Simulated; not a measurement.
# LiYSe2: the cost of one run

Method: DFT PBEsol, scalar-relativistic, plane waves, PAW.

## (1) The structure to begin with

Symmetry: R-3m, No. 166, trigonal system. Conventional cell: a = 4.059 Å, b = 4.059 Å, c = 19.362 Å, α = 90.00°, β = 90.00°, γ = 120.00°. Around Li (site symmetry -3m) lie 6 Se at 2.83 Å. Y (site symmetry -3m) has 6 Se at 2.86 Å as nearest neighbours. Se (site symmetry 3m) is surrounded by 3 Li at 2.83 Å and 3 Y at 2.86 Å.

Coordinates:

```cif
data_structure
_symmetry_space_group_name_H-M 'P 1'
_symmetry_Int_Tables_number 1
_cell_length_a 6.8663
_cell_length_b 6.8663
_cell_length_c 6.8663
_cell_angle_alpha 34.387
_cell_angle_beta 34.387
_cell_angle_gamma 34.387
_cell_volume 92.10
loop_
_atom_site_label
_atom_site_type_symbol
_atom_site_fract_x
_atom_site_fract_y
_atom_site_fract_z
_atom_site_occupancy
Li1 Li 0.50000 0.50000 0.50000 1
Y1 Y 0.00000 0.00000 0.00000 1
Se1 Se 0.75108 0.75108 0.75108 1
Se2 Se 0.24892 0.24892 0.24892 1
```

The structure comes from the Materials Project (structure only).

## (2) A change within a subgroup

The change: strain xx, yy, zz, yz, xz, xy = +2.1, +3.6, +5.9, -0.3, -0.5, -1.2 %; atoms moved by 0.06 Å root mean square, at most 0.08 Å.

File input.yaml:

```yaml
crystal:
  lattice:
    - [2.0239055323, 1.1685149771, 6.8177835829]
    - [-2.1225633446, 1.2188910809, 6.8396632928]
    - [-0.0057019205, -2.4476210429, 6.8396565503]
  atoms:
    - { symbol: Li, position: [0.5090871132, 0.5013145936, 0.5013145936] }
    - { symbol: "Y", position: [-0.007576551, 0.0053169879, 0.0053169879] }
    - { symbol: Se, position: [0.7541379948, 0.7435836073, 0.7435836073] }
    - { symbol: Se, position: [0.244351443, 0.2497848111, 0.2497848111] }
basis:
  ecutwfc: 420
kpoints:
  mp_grid: { grid: [9, 9, 9] }
hamiltonian:
  xc: pbesol
scf:
  occupations: { method: gaussian, width: 0.02 }
output:
  forces: true
  stress: true
  eigenvalues: true
```

On the command line:

```console
$ dft run input.yaml --threads 1 --pin off --max-ram 1331MiB --backend cpu --events-out ev --progress --plain --runs-dir out
```

**Question.** How long does this run take on 1 thread of an Arm CPU, shared host, and how much memory does it need?

About 89 s, with a peak of 0.67 GiB.
